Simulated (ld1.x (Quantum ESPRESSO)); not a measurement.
**Manganese: generating and testing a TM potential**

Aim: build the potential from the settings below, then test how well it stands in for the atom: other configurations, scattering, ghost states and the plane-wave cutoff that it needs.

The numbers are computed with ld1.x (Quantum ESPRESSO) 7.5 (PBE, non-relativistic, spin-unpolarised reference atom).

**1. The atom and the settings**

Typed settings, in words:

| Quantity | Value |
| --- | --- |
| element | manganese (Mn, Z = 25) |
| type | norm-conserving Troullier–Martins (Kleinman–Bylander form) |
| frozen core | [Ne] |
| valence charge | 15 |
| reference configuration | 3s2 3p6 3d5 4s2 4p0 |
| partial waves | 3s (bound): rc 1.40 bohr; 3d (bound): rc 1.75 bohr; 4f channel at 0.4 Ry: rc 1.85 bohr; 3p (bound): rc 1.05 bohr |
| occupied shells without a wave | 4s |
| local potential | the p channel |
| core correction | Bessel-smoothed model core inside 0.75 bohr |

An earlier all-electron run gives the scale for the radii.

All-electron outer shells of the reference configuration (PBE, non-relativistic, ld1.x):

```csv
shell,level (eV),outermost node (bohr),outermost maximum (bohr)
2s,-732.77,0.08,0.24
2p,-628.09,–,0.19
3s,-84.19,0.35,0.75
3p,-54.29,0.31,0.75
3d,-7.01,–,0.76
4s,-5.03,1.06,2.54
4p,-1.39,1.16,3.43
```

**2. Generating the potential**

Mn.in

```
 &input
   title='Mn', zed=25., rel=0, dft='PBE', iswitch=3,
   config='[Ar] 3d5 4s2 4p0 4f-2',
   nld=4, rlderiv=2.00, eminld=-8.0, emaxld=5.0, deld=0.04
 /
 &inputp
   pseudotype=2, tm=.true., lloc=1,
   nlcc=.true., new_core_ps=.true., rcore=0.75,
   file_pseudopw='Mn.UPF', file_wfcaegen='ae.wfc', file_wfcncgen='nc.wfc', file_beta='beta', file_chi='chi'
 /
4
3S  1  0   2.00   0.00  1.40  1.40  0.0
3D  3  2   5.00   0.00  1.75  1.75  0.0
4F  4  3  -2.00   0.40  1.85  1.85  0.0
3P  2  1   6.00   0.00  1.05  1.05  0.0
 &test
   configts(1)='3s2 3p6 3d5 4s2 4p0'
 /
```

Command:

```console
$ ld1.x < Mn.in > Mn.out
```

Output in Mn.out (without the banner and most projector matrices):

```text
     Program LD1 v.7.5
     --------------------------- All-electron run ----------------------------

     Mn

     atomic number is 25.00
     dft =PBE   lsd =0 sic =0 latt =0  beta=0.20 tr2=1.0E-14
     Exchange-correlation= PBE
                           (   1   4   3   4   0   0   0)
     mesh =1187 r(mesh) = 100.09544 a.u. xmin = -7.00 dx = 0.01250
     1 Ry =  13.60569312 eV

     n l     nl                  e(Ry)          e(Ha)          e(eV)
     1 0     1S 1( 2.00)      -468.4727      -234.2363     -6373.8951
     2 0     2S 1( 2.00)       -53.8573       -26.9286      -732.7658
     2 1     2P 1( 6.00)       -46.1640       -23.0820      -628.0927
     3 0     3S 1( 2.00)        -6.1875        -3.0937       -84.1850
     3 1     3P 1( 6.00)        -3.9900        -1.9950       -54.2868
     3 2     3D 1( 5.00)        -0.5152        -0.2576        -7.0096
     4 0     4S 1( 2.00)        -0.3696        -0.1848        -5.0287
     4 1     4P 1( 0.00)        -0.1024        -0.0512        -1.3933

     final scf error:  3.3E-15 reached in  28 iterations

     Etot =   -2301.106116 Ry,   -1150.553058 Ha,  -31308.143655 eV

     Ekin =    2299.219322 Ry,    1149.609661 Ha,   31282.472520 eV
     Encl =   -5467.707888 Ry,   -2733.853944 Ha,  -74391.955616 eV
     Eh   =     970.459042 Ry,     485.229521 Ha,   13203.767920 eV
     Exc  =    -103.076592 Ry,     -51.538296 Ha,   -1402.428479 eV

     normalization and overlap integrals

     s(1S/1S) =  1.000000  <r> =   0.0616  <r2> =    0.0051  r(max) =   0.0405
     s(2S/2S) =  1.000000  <r> =   0.2824  <r2> =    0.0941  r(max) =   0.2360
     s(2P/2P) =  1.000000  <r> =   0.2483  <r2> =    0.0757  r(max) =   0.1885
     s(3S/3S) =  1.000000  <r> =   0.8599  <r2> =    0.8536  r(max) =   0.7454
     s(3P/3P) =  1.000000  <r> =   0.9075  <r2> =    0.9716  r(max) =   0.7547
     s(3D/3D) =  1.000000  <r> =   1.2140  <r2> =    1.9933  r(max) =   0.7642
     s(4S/4S) =  1.000000  <r> =   3.1274  <r2> =   11.3746  r(max) =   2.5374
     s(4P/4P) =  1.000000  <r> =   4.5359  <r2> =   24.6920  r(max) =   3.4251

     ------------------------ End of All-electron run ------------------------

     --------------------- Generating NC pseudopotential ---------------------

      Generating local pot.: lloc=1, matching radius rcloc =   1.0500

      Computing core charge for nlcc:

       r > 0.75 : true rho core
      Core charge pseudized with two Bessel functions
      Integrated core pseudo-charge :   2.88

      Wfc   3S  rcut= 1.393  Using Troullier-Martins method

      Wfc   3D  rcut= 1.744  Using Troullier-Martins method

      Wfc   4F  rcut= 1.833  Using Troullier-Martins method

     ------------------- End of pseudopotential generation -------------------

     [... the all-electron block is printed once more ...]


     Computing logarithmic derivative in   1.98853
     Computing logarithmic derivative in   1.98853
     Computing the partial wave expansion
     R is outside the sphere for l=    0 j= 0.00
       no projector for channel:   1
     R is outside the sphere for l=    2 j= 0.00
     R is outside the sphere for l=    3 j= 0.00

     ---------------------- Testing the pseudopotential ----------------------

     Mn

     atomic number is 25.00   valence charge is 15.00
     dft =PBE   lsd =0 sic =0 latt =0  beta=0.20 tr2=1.0E-14
     mesh =1187 r(mesh) = 100.09544 xmin = -7.00 dx = 0.01250

     n l     nl             e AE (Ry)        e PS (Ry)    De AE-PS (Ry)
     1 0     3S   1( 2.00)       -6.18749       -6.18749        0.00000
     2 1     3P   1( 6.00)       -3.99000       -3.99000        0.00000
     3 2     3D   1( 5.00)       -0.51519       -0.51519       -0.00000
     2 0     4S   1( 2.00)       -0.36961       -0.39539        0.02578  !
     3 1     4P   1( 0.00)       -0.10241       -0.10312        0.00071

     eps = 6.0E-15  iter = 15

     Etot =   -2301.106116 Ry,   -1150.553058 Ha,  -31308.143655 eV
     Etotps =  -208.703899 Ry,    -104.351949 Ha,   -2839.561203 eV

     Ekin =      95.062534 Ry,      47.531267 Ha,    1293.391667 eV
     Encl =    -446.982908 Ry,    -223.491454 Ha,   -6081.512273 eV
     Ehrt =     172.875586 Ry,      86.437793 Ha,    2352.092167 eV
     Ecxc =     -25.899172 Ry,     -12.949586 Ha,    -352.376182 eV
     (Ecc =      -2.265497 Ry,      -1.132749 Ha,     -30.823663 eV)
     Epseu=      -3.759939 Ry,      -1.879970 Ha,     -51.156581 eV

     ---------------------- End of pseudopotential test ----------------------
```

It took 1.2 s on 1 thread, shared host. (Generation and the later configuration tests together.)

All-electron and pseudo partial waves u(r) = r·R(r), from the program's wave files:

```
r (bohr)   3d AE   3d PS    3p AE   3p PS
   0.093  0.0496  0.0064  -0.4729  0.0437
   0.185  0.2125  0.0480  -0.5460  0.1663
   0.278  0.4153  0.1480  -0.1829  0.3511
   0.370  0.5949  0.3052   0.2791  0.5655
   0.463  0.7326  0.5012   0.6729  0.7799
   0.555  0.8237  0.6963   0.9378  0.9568
   0.648  0.8746  0.8583   1.0835  1.0757
   0.740  0.8926  0.9601   1.1317  1.1243
   0.833  0.8869  0.9987   1.1127  1.1103
   0.925  0.8651  0.9834   1.0516  1.0513
   1.018  0.8326  0.9326   0.9659  0.9659
   1.110  0.7944  0.8659   0.8707  0.8707
   1.203  0.7525  0.7958   0.7725  0.7725
   1.295  0.7100  0.7319   0.6786  0.6786
   1.388  0.6671  0.6758   0.5902  0.5902
   1.480  0.6258  0.6282   0.5106  0.5106
   1.573  0.5856  0.5860   0.4387  0.4387
   1.665  0.5478  0.5478   0.3759  0.3759
   1.758  0.5117  0.5117   0.3205  0.3205
   1.850  0.4781  0.4781   0.2729  0.2729
   1.943  0.4462  0.4462   0.2314  0.2314
   2.035  0.4168  0.4168   0.1962  0.1962
   2.128  0.3890  0.3890   0.1657  0.1657
   2.220  0.3634  0.3634   0.1401  0.1401
   2.313  0.3393  0.3393   0.1181  0.1181
   2.405  0.3170  0.3170   0.0996  0.0996
```

**3. Transferability test**

Mn.test.in

```
 &input
   title='Mn', zed=25., rel=0, dft='PBE', iswitch=2,
   config='[Ar] 3d5 4s2 4p0 4f-2'
 /
 &test
   file_pseudo='Mn.UPF', nconf=8,
   configts(1)='3s2 3p6 3d5 4s2 4p0',
   configts(2)='3s2 3p6 3d5 4s1 4p0',
   configts(3)='3s2 3p6 3d5 4s0 4p0',
   configts(4)='3s2 3p6 3d4 4s0 4p0',
   configts(5)='3s2 3p6 3d5.5 4s1.5 4p0',
   configts(6)='3s1 3p6 3d5 4s2 4p0',
   configts(7)='3s2 3p6 3d6 4s0 4p0',
   configts(8)='3s2 3p5 3d5 4s2 4p0'
 /
```

Command:

```console
$ ld1.x < Mn.test.in > Mn.test.out
```

Mn.test.out, the pseudopotential blocks:

```text
     ---------------------- Testing the pseudopotential ----------------------

     Mn

     atomic number is 25.00   valence charge is 15.00
     dft =PBE   lsd =0 sic =0 latt =0  beta=0.20 tr2=1.0E-14
     mesh =1187 r(mesh) = 100.09544 xmin = -7.00 dx = 0.01250

     n l     nl             e AE (Ry)        e PS (Ry)    De AE-PS (Ry)
     1 0     3S   1( 2.00)       -6.18749       -6.18749        0.00000
     2 1     3P   1( 6.00)       -3.99000       -3.99000        0.00000
     3 2     3D   1( 5.00)       -0.51519       -0.51519       -0.00000
     2 0     4S   1( 2.00)       -0.36961       -0.39539        0.02578  !
     3 1     4P   1( 0.00)       -0.10241       -0.10312        0.00071

     eps = 5.6E-15  iter = 15

     Etot =   -2301.106116 Ry,   -1150.553058 Ha,  -31308.143654 eV
     Etotps =  -208.703899 Ry,    -104.351950 Ha,   -2839.561204 eV

     Ekin =      95.062534 Ry,      47.531267 Ha,    1293.391666 eV
     Encl =    -446.982908 Ry,    -223.491454 Ha,   -6081.512274 eV
     Ehrt =     172.875586 Ry,      86.437793 Ha,    2352.092167 eV
     Ecxc =     -25.899172 Ry,     -12.949586 Ha,    -352.376182 eV
     (Ecc =      -2.265497 Ry,      -1.132749 Ha,     -30.823663 eV)
     Epseu=      -3.759939 Ry,      -1.879970 Ha,     -51.156581 eV

     ---------------------- End of pseudopotential test ----------------------

     ---------------------- Testing the pseudopotential ----------------------

     Mn

     [...]
     n l     nl             e AE (Ry)        e PS (Ry)    De AE-PS (Ry)
     1 0     3S   1( 2.00)       -6.78883       -6.82420        0.03537  !
     2 1     3P   1( 6.00)       -4.59209       -4.62568        0.03360  !
     3 2     3D   1( 5.00)       -1.11014       -1.14216        0.03202  !
     2 0     4S   1( 1.00)       -0.86230       -0.92924        0.06694  !
     3 1     4P   1( 0.00)       -0.52781       -0.56176        0.03395  !

     eps = 5.3E-15  iter = 18

     Etot =   -2300.495674 Ry,   -1150.247837 Ha,  -31299.838178 eV
     Etotps =  -208.048121 Ry,    -104.024060 Ha,   -2830.638887 eV
     dEtot_ae =       0.610441 Ry
     dEtot_ps =       0.655778 Ry,   Delta E=      -0.045337 Ry

     [...]
     ---------------------- End of pseudopotential test ----------------------

     ---------------------- Testing the pseudopotential ----------------------

     Mn

     [...]
     n l     nl             e AE (Ry)        e PS (Ry)    De AE-PS (Ry)
     1 0     3S   1( 2.00)       -7.49106       -7.56743        0.07636  !
     2 1     3P   1( 6.00)       -5.29421       -5.36603        0.07182  !
     3 2     3D   1( 5.00)       -1.79880       -1.86709        0.06829  !
     2 0     4S   1( 0.00)       -1.41263       -1.52923        0.11660  !
     3 1     4P   1( 0.00)       -1.01683       -1.09797        0.08115  !

     eps = 5.0E-16  iter = 12

     Etot =   -2299.362319 Ry,   -1149.681160 Ha,  -31284.418098 eV
     Etotps =  -206.823525 Ry,    -103.411762 Ha,   -2813.977408 eV
     dEtot_ae =       1.743796 Ry
     dEtot_ps =       1.880374 Ry,   Delta E=      -0.136578 Ry

     [...]
     ---------------------- End of pseudopotential test ----------------------

     ---------------------- Testing the pseudopotential ----------------------

     Mn

     [...]
     n l     nl             e AE (Ry)        e PS (Ry)    De AE-PS (Ry)
     1 0     3S   1( 2.00)       -8.82583       -8.90742        0.08159  !
     2 1     3P   1( 6.00)       -6.61099       -6.68742        0.07643  !
     3 2     3D   1( 4.00)       -3.04594       -3.10941        0.06348  !
     2 0     4S   1( 0.00)       -2.19772       -2.35610        0.15837  !
     3 1     4P   1( 0.00)       -1.71637       -1.81810        0.10174  !

     eps = 1.0E-14  iter = 20

     Etot =   -2296.957570 Ry,   -1148.478785 Ha,  -31251.699810 eV
     Etotps =  -204.351062 Ry,    -102.175531 Ha,   -2780.337834 eV
     dEtot_ae =       4.148546 Ry
     dEtot_ps =       4.352837 Ry,   Delta E=      -0.204291 Ry

     [...]
     ---------------------- End of pseudopotential test ----------------------

     ---------------------- Testing the pseudopotential ----------------------

     Mn

     [...]
     n l     nl             e AE (Ry)        e PS (Ry)    De AE-PS (Ry)
     1 0     3S   1( 2.00)       -6.01107       -6.02266        0.01159  !
     2 1     3P   1( 6.00)       -3.81910       -3.82921        0.01011  !
     3 2     3D   1( 5.50)       -0.37173       -0.38201        0.01028  !
     2 0     4S   1( 1.50)       -0.33013       -0.35889        0.02876  !
     3 1     4P   1( 0.00)       -0.08370       -0.08836        0.00466

     eps = 4.5E-15  iter = 17

     Etot =   -2301.152022 Ry,   -1150.576011 Ha,  -31308.768239 eV
     Etotps =  -208.738923 Ry,    -104.369461 Ha,   -2840.037726 eV
     dEtot_ae =      -0.045906 Ry
     dEtot_ps =      -0.035024 Ry,   Delta E=      -0.010882 Ry

     [...]
     ---------------------- End of pseudopotential test ----------------------

     ---------------------- Testing the pseudopotential ----------------------

     Mn

     [...]
     n l     nl             e AE (Ry)        e PS (Ry)    De AE-PS (Ry)
     1 0     3S   1( 1.00)       -7.35438       -7.39351        0.03913  !
     2 1     3P   1( 6.00)       -5.14061       -5.16251        0.02190  !
     3 2     3D   1( 5.00)       -1.58694       -1.58332       -0.00362
     2 0     4S   1( 2.00)       -0.99663       -1.05741        0.06078  !
     3 1     4P   1( 0.00)       -0.61833       -0.63211        0.01378  !

     eps = 8.7E-15  iter = 18

     Etot =   -2294.357066 Ry,   -1147.178533 Ha,  -31216.318149 eV
     Etotps =  -201.934940 Ry,    -100.967470 Ha,   -2747.464826 eV
     dEtot_ae =       6.749050 Ry
     dEtot_ps =       6.768959 Ry,   Delta E=      -0.019909 Ry

     [...]
     ---------------------- End of pseudopotential test ----------------------

     ---------------------- Testing the pseudopotential ----------------------

     Mn

     [...]
     n l     nl             e AE (Ry)        e PS (Ry)    De AE-PS (Ry)
     1 0     3S   1( 2.00)       -6.40307       -6.46375        0.06068  !
     2 1     3P   1( 6.00)       -4.21784       -4.27384        0.05600  !
     3 2     3D   1( 6.00)       -0.79150       -0.84662        0.05512  !
     2 0     4S   1( 0.00)       -0.74946       -0.82803        0.07857  !
     3 1     4P   1( 0.00)       -0.44782       -0.50034        0.05252  !

     eps = 5.6E-15  iter = 14

     Etot =   -2300.634722 Ry,   -1150.317361 Ha,  -31301.730010 eV
     Etotps =  -208.158954 Ry,    -104.079477 Ha,   -2832.146851 eV
     dEtot_ae =       0.471394 Ry
     dEtot_ps =       0.544945 Ry,   Delta E=      -0.073551 Ry

     [...]
     ---------------------- End of pseudopotential test ----------------------

     ---------------------- Testing the pseudopotential ----------------------

     Mn

     [...]
     n l     nl             e AE (Ry)        e PS (Ry)    De AE-PS (Ry)
     1 0     3S   1( 2.00)       -7.33674       -7.35767        0.02093  !
     2 1     3P   1( 5.00)       -5.12382       -5.13589        0.01207  !
     3 2     3D   1( 5.00)       -1.57112       -1.56893       -0.00219
     2 0     4S   1( 2.00)       -0.99624       -1.05448        0.05824  !
     3 1     4P   1( 0.00)       -0.61838       -0.63219        0.01380  !

     eps = 3.3E-15  iter = 20

     Etot =   -2296.570432 Ry,   -1148.285216 Ha,  -31246.432529 eV
     Etotps =  -204.161298 Ry,    -102.080649 Ha,   -2777.755974 eV
     dEtot_ae =       4.535684 Ry
     dEtot_ps =       4.542601 Ry,   Delta E=      -0.006917 Ry

     [...]
     ---------------------- End of pseudopotential test ----------------------
```

The tests as a table, with energies relative to 3s2 3p6 3d5 4s2 4p0.

| valence configuration | charge | ΔE all-electron (eV) | error AE − PS (meV) |
| --- | --- | --- | --- |
| 3s2 3p6 3d5 4s1 4p0 | +1 | 8.305 | -617 |
| 3s2 3p6 3d5 4s0 4p0 | +2 | 23.726 | -1858 |
| 3s2 3p6 3d4 4s0 4p0 | +3 | 56.444 | -2780 |
| 3s2 3p6 3d5.5 4s1.5 4p0 | 0 | -0.625 | -148 |
| 3s1 3p6 3d5 4s2 4p0 | +1 | 91.826 | -271 |
| 3s2 3p6 3d6 4s0 4p0 | +1 | 6.414 | -1001 |
| 3s2 3p5 3d5 4s2 4p0 | +1 | 61.711 | -94 |

**4. Does it scatter like the atom?**

Taken from the files of the generation run. The phase is arctan(r·u′/u) with u = r·R, unwrapped, with energies in Ry. A pole is an energy at which the radial function vanishes at the test radius. The pseudo phase is shifted by a multiple of π to meet the all-electron one at the reference energy. Levels narrower than the energy grid can be missing from the poles. The last column is the largest difference on the grid between −1 and +1 Ry.

```tsv
channel	radius (bohr)	reference (Ry)	poles AE	poles PS	window around the reference with phases within 0.05 rad (Ry)	largest difference near zero (rad)
s	1.99	-6.19	-6.08	-6.08, 4.21	below -0.8	0.296
p	1.99	-3.99	-3.81	-3.81	the whole range	0.015
d	1.99	-0.52	-0.03	-0.02	below 2.2	0.009
f	1.99	0.40	none	none	the whole range	0.000
```

Phases (rad) along the scan:

```csv
E (Ry),s AE,s PS,d AE,d PS
-8.00,1.358,1.358,1.394,1.394
-7.52,1.342,1.342,1.389,1.389
-7.04,1.312,1.312,1.383,1.383
-6.56,1.207,1.206,1.376,1.376
-6.08,-1.575,-1.575,1.368,1.368
-5.60,-1.736,-1.736,1.360,1.360
-5.12,-1.774,-1.775,1.350,1.350
-4.64,-1.799,-1.800,1.338,1.338
-4.16,-1.822,-1.823,1.324,1.325
-3.68,-1.846,-1.848,1.308,1.308
-3.20,-1.873,-1.876,1.286,1.287
-2.72,-1.906,-1.911,1.257,1.258
-2.24,-1.948,-1.956,1.216,1.217
-1.76,-2.004,-2.017,1.145,1.147
-1.28,-2.084,-2.107,0.984,0.987
-0.80,-2.206,-2.253,0.224,0.229
-0.32,-2.410,-2.513,-1.346,-1.345
0.16,-2.773,-2.993,-1.646,-1.642
0.64,-3.333,-3.630,-1.766,-1.759
1.12,-3.855,-4.079,-1.854,-1.842
1.60,-4.171,-4.321,-1.946,-1.925
2.08,-4.350,-4.459,-2.068,-2.027
2.56,-4.460,-4.548,-2.260,-2.175
3.04,-4.534,-4.610,-2.611,-2.423
3.52,-4.587,-4.658,-3.220,-2.860
4.00,-4.628,-4.697,-3.826,-3.465
4.48,-4.661,-4.732,-4.172,-3.937
4.96,-4.689,-4.764,-4.356,-4.204
```

**5. Plane-wave convergence, by spherical Bessel functions**

A separate test, outside the generator: the pseudo-atom's Hamiltonian at the reference potential is diagonalised in spherical Bessel functions j_l(qr) that vanish at 20 bohr, with q² up to the cutoff.

All-electron valence levels (Ry): 3s -6.1875, 4s -0.3696, 3d -0.5152, 3p -3.9900, 4p -0.1024. The lowest levels of each channel (Ry) by cutoff; the last column sums, over occupied levels, occupation times the distance from the level at 400 Ry. A positive value at high cutoff is not a bound level.

```
cutoff (Ry)     s #1     s #2     d #1    f #1     p #1     p #2  Σ f·Δε (mRy)
          8  -5.7548  -0.3194   0.0522  0.1094  -1.6348  -0.0261       17985.8
         15  -6.1352  -0.3815   0.0507  0.1094  -2.8928  -0.0628        9544.7
         25  -6.1538  -0.3947   0.0431  0.1094  -3.6700  -0.0889        4780.3
         40  -6.1800  -0.3951  -0.2238  0.1094  -3.9544  -0.1010        1686.5
         60  -6.1862  -0.3952  -0.4852  0.1094  -3.9869  -0.1030         172.1
         90  -6.1872  -0.3954  -0.5149  0.1094  -3.9884  -0.1031          12.0
        100  -6.1874  -0.3954  -0.5150  0.1094  -3.9893  -0.1031           5.8
        120  -6.1875  -0.3954  -0.5150  0.1094  -3.9899  -0.1031           1.9
        140  -6.1875  -0.3954  -0.5151  0.1094  -3.9900  -0.1031           0.9
        180  -6.1875  -0.3954  -0.5152  0.1094  -3.9900  -0.1031           0.2
        400  -6.1875  -0.3954  -0.5152  0.1094  -3.9900  -0.1031           0.0
```

The sum stays within 10 mRy from 100 Ry and within 1 mRy from 140 Ry. The sum leaves out empty levels, which can need more. Ghost test: no level below the all-electron spectrum of its channel (s, d, f, p tested).

**6. Outcome**

| quantity | value |
| --- | --- |
| cutoffs for 10 and 1 mRy, occupied levels | 100 Ry and 140 Ry |
| bound ghosts | none found |
| largest miss of a reference level | 351 meV (4s) |
| largest test error (AE − PS) | -2780 meV, for 3s2 3p6 3d4 4s0 4p0 |
| largest phase difference near zero energy, channels read | 0.296 rad |

What this shows: Already in the reference configuration the 4s level is off by 351 meV; it has no partial wave or projector of its own. By total energies transferability is poor: the largest error is 2780 meV on 56.4 eV, for 3s2 3p6 3d4 4s0 4p0. That test lies far up in energy; among those under 40 eV, nearer to bonding, the largest error is 1858 meV. By its cutoff, 100 Ry for the looser tolerance, it is hard. The Bessel-basis test finds no level below the valence levels. Near zero energy the largest phase difference among the channels read is 0.30 rad, in the s channel. All of this concerns the isolated atom, not yet a solid.
